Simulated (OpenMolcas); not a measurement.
**A workflow on Al**

Aim: a series of 9 runs (ROHF/cc-pVTZ, CASSCF(3,4)/cc-pVTZ, CASPT2(3,4)/cc-pVTZ, CASPT2[IPEA 0](3,4)/cc-pVTZ, SC-NEVPT2(3,4)/cc-pVTZ, PC-NEVPT2(3,4)/cc-pVTZ, MC-PDFT[tPBE](3,4)/cc-pVTZ, MC-PDFT[ftPBE](3,4)/cc-pVTZ, and more) of Al. 

The calculation is run with OpenMolcas 26.06.

52 further runs of the same task are left out: 52 set aside as unsound or not needed.

### Step 1. The energy at ROHF/cc-pVTZ (run 1)

File step1.input:

```
>>> EXPORT MOLCAS_PRINT=2

&GATEWAY
 BasLib = $CurrDir
 Coord
 1
 angstrom
 Al       0.000000       0.000000       0.000000
 Basis = cc-pVTZ
 Group = NoSym

&SEWARD

&SCF
 UHF
 Spin = 2
 PrOrbitals = 1 2

&RASSCF
 FileOrb = $Project.UnaOrb
 Spin = 2
 Nactel = 1 0 0
 Inactive = 6
 Ras2 = 1
 OutOrbitals = Canonical
 OrbListing = Nothing
```

The basis set cc-pVTZ is read from a file made from the Basis Set Exchange's data (not shown).

Run with:

```sh
$ export MOLCAS_MEM=1860
$ pymolcas step1.input > step1.log
```

The log of the run:

```text
--- Start Module: gateway ---
[...]
--- Stop Module: gateway /rc=_RC_ALL_IS_WELL_ ---
[...]
      Basis functions           34
[...]
--- Start Module: scf ---
[...]
       Convergence after   9 Iterations
[...]
::    Total SCF energy                               -241.8790456268
[...]
      Total spin, S                                     0.5097655370
[...]
--- Stop Module: scf /rc=_RC_ALL_IS_WELL_ ---
--- Start Module: rasscf ---
[...]
      Number of active orbitals                  1
[...]
      Spin quantum number                      0.5
[...]
      Active orbitals                            1
[...]
      Number of CSFs                             1
[...]
      Number of root(s) required                 1
[...]
      Convergence after  9 iterations
[...]
      printout of CI-coefficients larger than  0.05 for root  1
      energy=    -241.875131
      conf/sym  1     Coeff  Weight
             1  u   1.00000 1.00000
      Natural orbitals and occupation numbers for root  1
      sym 1:   1.000000
      ************************************************************************************************************************
      *                                                    Final results                                                     *
[...]
::    RASSCF root number  1 Total energy:   -241.87513065
[...]
      Total electronic charge=   13.000000
      Total            charge=   -0.000000
[...]
      Dipole Moment (debye):
      Origin of the operator (angstrom)=    0.0000    0.0000    0.0000
                   X=  4.8445E-15               Y=  4.9635E-16               Z= -1.7658E-16           Total=  4.8730E-15
      Quadrupole Moment (debye*angstrom):
[...]
--- Stop Module: rasscf /rc=_RC_ALL_IS_WELL_ ---
[...]
```

Run time: 2 s. Hardware: 1 thread of Intel Xeon 6975P-C (Granite Rapids), shared host; peak memory 0.37 GiB.

### Step 2. The Al atom: the energy at CASSCF(3,4)/cc-pVTZ (run 2)

File step2.inp:

```
>>> EXPORT MOLCAS_PRINT=2

&GATEWAY
  BasLib=$CurrDir
  Coord
  1
  angstrom
  Al       0.000000       0.000000       0.000000
  Basis=cc-pVTZ
  Group=NoSym

&SEWARD

&RASSCF
  FileOrb=$CurrDir/step1.RasOrb
  Spin=2
  Nactel=3 0 0
  Inactive=5
  Ras2=4
  OrbListing=Nothing
```

The basis set cc-pVTZ is read from a file made from the Basis Set Exchange's data (not shown).

Run the same way, it converges to -241.89911 Eh (log not shown).

Runs 3 to 8 aren't shown in full; the table further down has their settings and results.

### Step 3. The Al atom: the energy at MRCI(3,4)/cc-pVTZ (run 9)

File step9.input:

```
>>> EXPORT MOLCAS_PRINT=2
&GATEWAY
BasLib=$CurrDir
Coord
1
angstrom
Al       0.000000       0.000000       0.000000
Basis=cc-pVTZ
Group=NoSym
&SEWARD
&RASSCF
FileOrb=$CurrDir/step2.RasOrb
Spin=2
Nactel=3 0 0
Inactive=5
Ras2=4
OrbListing=Nothing
&MOTRA
LumOrb
Frozen=5
&GUGA
Electrons=3
Spin=2
Inactive=0
Active=4
CIAll=1
&MRCI
SDCI
```

The basis set cc-pVTZ is read from a file made from the Basis Set Exchange's data (not shown).

Run with:

```sh
$ export MOLCAS_MEM=1860
$ pymolcas step9.input > step9.log
```

The log of the run:

```text
--- Start Module: gateway ---
[...]
--- Stop Module: gateway /rc=_RC_ALL_IS_WELL_ ---
[...]
      Basis functions           34
[...]
      Number of active orbitals                  4
[...]
      Spin quantum number                      0.5
[...]
      Active orbitals                            4
[...]
      Number of CSFs                            20
[...]
      Number of root(s) required                 1
[...]
      Convergence after  4 iterations
[...]
      printout of CI-coefficients larger than  0.05 for root  1
      energy=    -241.899114
      conf/sym  1111     Coeff  Weight
             1  2u00  -0.97775 0.95599
            15  0u20  -0.14834 0.02200
            18  0u02  -0.14834 0.02200
      Natural orbitals and occupation numbers for root  1
      sym 1:   1.911984   1.000000   0.044008   0.044008
      ************************************************************************************************************************
      *                                                    Final results                                                     *
[...]
::    RASSCF root number  1 Total energy:   -241.89911372
[...]
      Dipole Moment (debye):
      Origin of the operator (angstrom)=    0.0000    0.0000    0.0000
                   X= -6.7763E-13               Y= -5.0060E-13               Z=  2.2264E-14           Total=  8.4278E-13
      Quadrupole Moment (debye*angstrom):
[...]
      *** WARNING: Default frozen orbitals is overwritten by user input.
      *** Default values:   2
[...]
--- Start Module: guga ---
[...]
--- Stop Module: guga /rc=_RC_ALL_IS_WELL_ ---
--- Start Module: mrci ---
[...]
       (But an ACPF correction will be computed)
       USE THE DEFAULT ACPF G-VALUE GFAC=  0.66666666666666663
[...]
                      CI ENERGY:  -241.93142200
[...]
                ACPF CORRECTION:    -0.00045395
[...]
      Total electronic charge=   13.000000
      Total            charge=    0.000000
[...]
     ACPF CORRECTION:     -0.00045395
[...]
  CI State   1     Total energy:   -241.93142200     QDav:     -0.00140124     QACPF:     -0.00045395
[...]
--- Stop Module: mrci /rc=_RC_ALL_IS_WELL_ ---
[...]
```

Run time: 1.3 s. Hardware: 1 thread of Intel Xeon 6975P-C (Granite Rapids), shared host; peak memory 0.37 GiB.

### Step 4. The series

```
run                        level   active rule  inactive  energy (Eh)  dipole moment (D) of the reference  wall time
  1                 ROHF/cc-pVTZ             –         –  -241.875131                                0.00        2 s
  2          CASSCF(3,4)/cc-pVTZ  full valence         5  -241.899114                                0.00      1.3 s
  3          CASPT2(3,4)/cc-pVTZ  full valence         5  -241.920791                                0.00      1.3 s
  4  CASPT2[IPEA 0](3,4)/cc-pVTZ  full valence         5  -241.925932                                0.00      1.4 s
  5       SC-NEVPT2(3,4)/cc-pVTZ  full valence         5  -241.922880                                0.00      1.6 s
  6       PC-NEVPT2(3,4)/cc-pVTZ  full valence         5  -241.922996                                0.00      1.3 s
  7   MC-PDFT[tPBE](3,4)/cc-pVTZ  full valence         5  -242.225041                                0.00      1.2 s
  8  MC-PDFT[ftPBE](3,4)/cc-pVTZ  full valence         5  -242.282857                                0.00      1.4 s
  9            MRCI(3,4)/cc-pVTZ  full valence         5  -241.931422                                0.00      1.3 s
```

### Step 5. Outcome

| quantity | value |
| --- | --- |
| Al atom, run 9: total energy | -241.93142 Eh |
| Al atom, run 9: dipole moment (CASSCF density) | 0.00 D |

Below the ROHF energy at the same shape and in the same basis (cc-pVTZ): CASSCF(3,4) -24.0 mEh; CASPT2(3,4) -45.7 mEh; CASPT2[IPEA 0](3,4) -50.8 mEh; SC-NEVPT2(3,4) -47.7 mEh; PC-NEVPT2(3,4) -47.9 mEh; MRCI(3,4) -56.3 mEh. Active-space methods hold only the correlation inside their space unless a perturbation or CI step follows. All runs together took 13 s, the longest 2 s.
